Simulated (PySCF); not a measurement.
# SbO2⁻: changing the method, part 2 of 2


## 6. UHF

Edit 4 changes SCF type: RHF → UHF.

File input.py:

```python
from pyscf import gto, scf
from pyscf.geomopt.geometric_solver import optimize

mol = gto.M(
    atom='Sb -0.0156 -0.2176 0; O 0.0589 0.8226 1.523; O 0.0589 0.8226 -1.523',
    basis='lanl2dz',
    ecp={'Sb': 'lanl2dz'},
    charge=-1,
    spin=0,
    verbose=3,
)
mf = scf.UHF(mol)
mf.kernel()
mol_eq = optimize(mf, maxsteps=30)
print('optimised geometry (angstrom)')
print(mol_eq.tostring('raw'))
print('orbital energies (hartree):', [e[max(0, n-3):n+3].round(4) for e, n in zip(mf.mo_energy, mol.nelec)])
```

On the command line:

```console
OMP_NUM_THREADS=1 python input.py
```

Output:

```text
converged SCF energy = -154.893547257356  <S^2> = 4.2031978e-10  2S+1 = 1
input.py

Current date and time:

#|     Arguments passed to driver run_optimizer():      |#
logIni                    <dir>
maxiter                   30
----------------------------------------------------------
Custom engine selected.
Bonds will be generated from interatomic distances less than 1.20 times sum of covalent radii
9 internal coordinates being used (instead of 9 Cartesians)
Internal coordinate system (atoms numbered from 1):
Distance 1-2
Distance 1-3
Angle 2-1-3
Translation-X 1-3
Translation-Y 1-3
Translation-Z 1-3
Rotation-A 1-3
Rotation-B 1-3
Rotation-C 1-3
> ===== Optimization Info: ====
> Job type: Energy minimization
> Maximum number of optimization cycles: 30
> Initial / maximum trust radius (Angstrom): 0.100 / 0.300
> Convergence Criteria:
> Will converge when all 5 criteria are reached:
>  |Delta-E| < 1.00e-06
>  RMS-Grad  < 3.00e-04
>  Max-Grad  < 4.50e-04
>  RMS-Disp  < 1.20e-03
>  Max-Disp  < 1.80e-03
> === End Optimization Info ===

Geometry optimization cycle 1
Cartesian coordinates (Angstrom)
 Atom        New coordinates             dX        dY        dZ
  Sb  -0.015600  -0.217600   0.000000    0.000000  0.000000  0.000000
   O   0.058900   0.822600   1.523000   -0.000000 -0.000000  0.000000
   O   0.058900   0.822600  -1.523000   -0.000000 -0.000000  0.000000

WARN: Mole.unit (angstrom) is changed to Bohr

converged SCF energy = -154.89354725738  <S^2> = 1.557332e-10  2S+1 = 1
--------------- UHF_Scanner gradients ---------------
         x                y                z
0 Sb    -0.0005636589    -0.0078700398    -0.0000000000
1 O     0.0002818294     0.0039350199     0.0022082210
2 O     0.0002818294     0.0039350199    -0.0022082210
----------------------------------------------
cycle 1: E = -154.893547257  dE = -154.894  norm(grad) = 0.0101556
Step    0 : Gradient = 5.863e-03/7.890e-03 (rms/max) Energy = -154.8935472574
Hessian Eigenvalues: 5.00000e-02 5.00000e-02 5.00000e-02 ... 2.28150e-01 2.28150e-01 2.50000e-01

Geometry optimization cycle 2
Cartesian coordinates (Angstrom)
 Atom        New coordinates             dX        dY        dZ
  Sb  -0.014332  -0.199892   0.000000    0.001268  0.017708  0.000000
   O   0.058266   0.813746   1.529629   -0.000634 -0.008854  0.006629
   O   0.058266   0.813746  -1.529629   -0.000634 -0.008854 -0.006629
converged SCF energy = -154.89366356384  <S^2> = 2.3074875e-12  2S+1 = 1
--------------- UHF_Scanner gradients ---------------
         x                y                z
0 Sb     0.0002116958     0.0029557845     0.0000000011
1 O    -0.0001058479    -0.0014778923    -0.0016960734
2 O    -0.0001058479    -0.0014778922     0.0016960724
----------------------------------------------
cycle 2: E = -154.893663564  dE = -0.000116306  norm(grad) = 0.00435035
Step    1 : Displace = 1.367e-02/1.775e-02 (rms/max) Trust = 1.000e-01 (=) Grad = 2.512e-03/2.963e-03 (rms/max) E (change) = -154.8936635638 (-1.163e-04) Quality = 0.684
Hessian Eigenvalues: 5.00000e-02 5.00000e-02 5.00000e-02 ... 2.28150e-01 2.28269e-01 3.29254e-01

Geometry optimization cycle 3
Cartesian coordinates (Angstrom)
 Atom        New coordinates             dX        dY        dZ
  Sb  -0.014520  -0.202516  -0.000000   -0.000188 -0.002624 -0.000000
   O   0.058360   0.815058   1.531464    0.000094  0.001312  0.001835
   O   0.058360   0.815058  -1.531464    0.000094  0.001312 -0.001835
converged SCF energy = -154.893679135356  <S^2> = 2.8421709e-13  2S+1 = 1
--------------- UHF_Scanner gradients ---------------
         x                y                z
0 Sb    -0.0000120643    -0.0001684465     0.0000000144
1 O     0.0000060321     0.0000842225     0.0002789814
2 O     0.0000060322     0.0000842240    -0.0002789958
----------------------------------------------
cycle 3: E = -154.893679135  dE = -1.55715e-05  norm(grad) = 0.000445476
Step    2 : Displace = 2.389e-03/2.631e-03 (rms/max) Trust = 1.000e-01 (=) Grad = 2.572e-04/2.915e-04 (rms/max) E (change) = -154.8936791354 (-1.557e-05) Quality = 0.920
Hessian Eigenvalues: 5.00000e-02 5.00000e-02 5.00000e-02 ... 2.28150e-01 2.31013e-01 3.55999e-01

Geometry optimization cycle 4
Cartesian coordinates (Angstrom)
 Atom        New coordinates             dX        dY        dZ
  Sb  -0.014557  -0.203036  -0.000000   -0.000037 -0.000519 -0.000000
   O   0.058378   0.815318   1.530415    0.000019  0.000260 -0.001049
   O   0.058378   0.815318  -1.530415    0.000019  0.000260  0.001049
converged SCF energy = -154.893679473352  <S^2> = 7.1054274e-14  2S+1 = 1
--------------- UHF_Scanner gradients ---------------
         x                y                z
0 Sb    -0.0000018400    -0.0000256912     0.0000000070
1 O     0.0000009203     0.0000128499    -0.0000239208
2 O     0.0000009197     0.0000128413     0.0000239138
----------------------------------------------
cycle 4: E = -154.893679473  dE = -3.37996e-07  norm(grad) = 4.62516e-05
Step    3 : Displace = 9.323e-04/1.081e-03 (rms/max) Trust = 1.414e-01 (+) Grad = 2.670e-05/2.717e-05 (rms/max) E (change) = -154.8936794734 (-3.380e-07) Quality = 0.789
Hessian Eigenvalues: 5.00000e-02 5.00000e-02 5.00000e-02 ... 2.28150e-01 2.31013e-01 3.55999e-01
Converged! =D

    #| If this code has benefited your research, please support us by citing: |#
    #| Wang, L.-P.; Song, C.C. (2016) "Geometry optimization made simple with |#
    #| translation and rotation coordinates", J. Chem, Phys. 144, 214108.     |#
    #|                                     |#
optimised geometry (angstrom)
Sb         -0.01455688       -0.20303554       -0.00000006
O           0.05837843        0.81531767        1.53041520
O           0.05837845        0.81531787       -1.53041514
orbital energies (hartree): [array([-0.1896, -0.1626, -0.145 ,  0.2115,  0.3312,  0.3566]), array([-0.1896, -0.1626, -0.145 ,  0.2114,  0.3312,  0.3566])]
```

Wall time 5.5 s (1 thread of Arm Neoverse N1, shared host).

Outcome: at the starting geometry E(SCF) = -154.893547 Eh (no change); the optimisation lowers the energy by 0.004 eV.

The steps of the relaxation:

| step | energy from step 1 (hartree) |
| --- | --- |
| 1 | 0.000000 |
| 2 | -0.000116 |
| 3 | -0.000132 |
| 4 | -0.000132 |

Distances of close pairs at the start and the end, largest changes first:

```
  bond  before (Å)  after (Å)  change (Å)
Sb1–O3       1.846      1.840      -0.006
Sb1–O2       1.846      1.840      -0.006
```

## 7. All runs together

The summary covers parts 1 to 2.

```
       run  E(SCF) (hartree)  from base (eV)                after the SCF
      base       -154.893547               0                    -0.004 eV
     CASCI       -154.893547          0.0000  CASCI correlation -0.594 eV
      ROHF       -154.893547          0.0000                    -0.004 eV
pw91 (RKS)       -155.839560  not comparable                          n/a
       UHF       -154.893547          0.0000                    -0.004 eV
```

SCF columns refer to the geometry typed in the script.

Wall time on 1 thread of Arm Neoverse N1, shared host, start-up included: base 5.5 s; CASCI 1.4 s; ROHF 5.7 s; pw91 (RKS) 2.5 s; UHF 5.5 s.

**Reading.** The SCF energy stays the same, to the digits that matter, with ROHF or UHF. Total energies of different functionals can't be compared with each other; differences within one functional can.
